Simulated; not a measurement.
# BrGa: single point in a Gaussian basis from a Python script

Wanted for BrGa: a single point in a Gaussian basis.

Program: the Python package of the program. Level of theory: PBE0+D3(BJ)/def2-TZVP. These are calculated values, not measurements.

## (1) The system

Bond lengths: Ga1–Br2 2.320 Å.

The script holds or builds the structure itself.

## (2) The script

Contents of energy.py:

```python
import dft as az

geometry = (
    az.Crystal.molecule()
    .atom('Ga', (0.0, 0.0, 0.0))
    .atom('Br', (0.0, 0.0, 2.32))
)

model = (
    geometry.calculation()
    .basis(gaussian='def2-TZVP')
    .functional('pbe0', dispersion='d3bj')
)
print(model.to_yaml())
trace = []
out = model.session().plan().execute(on_event=trace.append)
report = out.report
for event in trace:
    if event['event'] == 'mean_field_evaluation' and event['data']['evaluation'] <= 25:
        print('pass {evaluation:3d}  E = {energy_ev:.6f} eV  gradient {gradient_ev:.1e}'.format(**event['data']))

for key in ('converged', 'free_energy_ev', 'reference_energy_ev', 'n_frozen', 'n_occupied', 'n_virtual'):
    print(f'{key:22s} {report[key]}')

state = report['mean_field']['state']
print(f'mean field: {state["energy"]["hartree"]:.7f} Ha, <S^2> = {abs(state["spin_squared"]):.4f}, stability: {state.get("stability", {}).get("kind")}')
```

## (3) Launch

Run with:

```bash
$ python energy.py
```

The program printed:

```text
crystal:
  periodic: [false, false, false]
  atoms:
    - { symbol: Ga, position_ang: [0.0, 0.0, 0.0] }
    - { symbol: Br, position_ang: [0.0, 0.0, 2.32] }
basis:
  gaussian:
    orbitals: def2-TZVP
hamiltonian:
  xc: pbe0
  dispersion: d3bj

pass   1  E = -122409.782179 eV  gradient 1.8e+01
pass   2  E = -122409.098064 eV  gradient 2.7e+01
pass   3  E = -122410.461238 eV  gradient 2.5e+00
pass   4  E = -122410.467433 eV  gradient 3.5e-01
pass   5  E = -122410.468341 eV  gradient 1.6e-01
pass   6  E = -122410.468413 eV  gradient 2.1e-02
pass   7  E = -122411.093905 eV  gradient 4.1e-01
pass   8  E = -122411.094001 eV  gradient 1.5e-01
pass   9  E = -122411.094026 eV  gradient 7.1e-02
pass  10  E = -122411.094032 eV  gradient 8.8e-04
pass  11  E = -122411.094032 eV  gradient 4.9e-05
pass  12  E = -122411.094032 eV  gradient 5.1e-05
pass  13  E = -122411.094032 eV  gradient 5.1e-05
converged              True
free_energy_ev         -122411.13167688341
reference_energy_ev    -122411.09405198898
n_frozen               0
n_occupied             [33, 33]
n_virtual              [63, 63]
mean field: -4498.5247332 Ha, <S^2> = 0.0000, stability: minimum
```

Wall time 2.1 s (1 thread of Arm Neoverse V2, shared host); peak memory 0.24 GiB.

Lines on the test bed's own set-up are left out of the output.

## (4) Size and end state of the run

From the engine's report, whether the script printed it or not:

| item | value |
| --- | --- |
| SCF cycles in all | 13 |
| orbitals | 96 |
| total energy (eV) | -122411.13168 |

## (5) The same input on the command line

Run from a file, the same calculation prints its log.

Contents of input.yaml:

```yaml
crystal:
  periodic: [false, false, false]
  atoms:
    - { symbol: Ga, position_ang: [0.0, 0.0, 0.0] }
    - { symbol: Br, position_ang: [0.0, 0.0, 2.32] }
basis:
  gaussian: { orbitals: def2-TZVP }
hamiltonian:
  xc: pbe0
  dispersion: d3bj
```

Run with:

```bash
$ dft run input.yaml --threads 1 --pin off --max-ram 4096MiB --backend cpu --events-out ev --progress --plain --runs-dir out
```

The program printed:

```text
Warning: RAYON_NUM_THREADS=1 ignored (pool sized by the plan → 1); use --threads N
Engine: dft, aarch64-unknown-linux-gnu
Functional definition: PBE0
  parameter a = 0.25
  parameter kappa = 0.804
  parameter beta = 0.06672455060314922
  exchange = (1 - a)*pbe_x(kappa = kappa, mu = beta*pi^2/3) + a*exact_x
  correlation = pbe_c(beta = beta)
826 factors; their error is unknown
mean field evaluation 1: about -122409.7822 eV, gradient 1.8e1 eV
mean field evaluation 2: about -122409.0981 eV, gradient 2.7e1 eV
mean field evaluation 4: about -122410.4674 eV, gradient 3.5e-1 eV
mean field evaluation 8: about -122411.0940 eV, gradient 1.5e-1 eV
mean field -122411.09403196 eV, -4498.5247324550 hartree, gradient 5.1e-5 eV, S^2 0.000000; 0 other end points of the search recorded, 0 dependent functions left out
reference -122411.09405199 eV, -4498.5247331909 hartree; 33, 33 occupied and 63, 63 virtual orbitals, 826 factors
Total energy: -122411.13167688 eV, -4498.5261158803 hartree
```

It took 1.8 s on 1 thread of Arm Neoverse V2, shared host; peak memory 0.18 GiB.

Script and command line differ by 0.000 meV in the energy.

## (6) Outcome

```
    quantity            value
total energy  -122411.1317 eV
```

In words: The run converged in 13 cycles with 96 orbitals. The geometry is a force-field or estimated start, not a minimum of this method, and the basis set is short of its limit. Total less reference energy is the dispersion correction. The spin state was assumed, and another may lie lower. Early passes use coarser integrals and grids, so their energies can't be compared with the last.
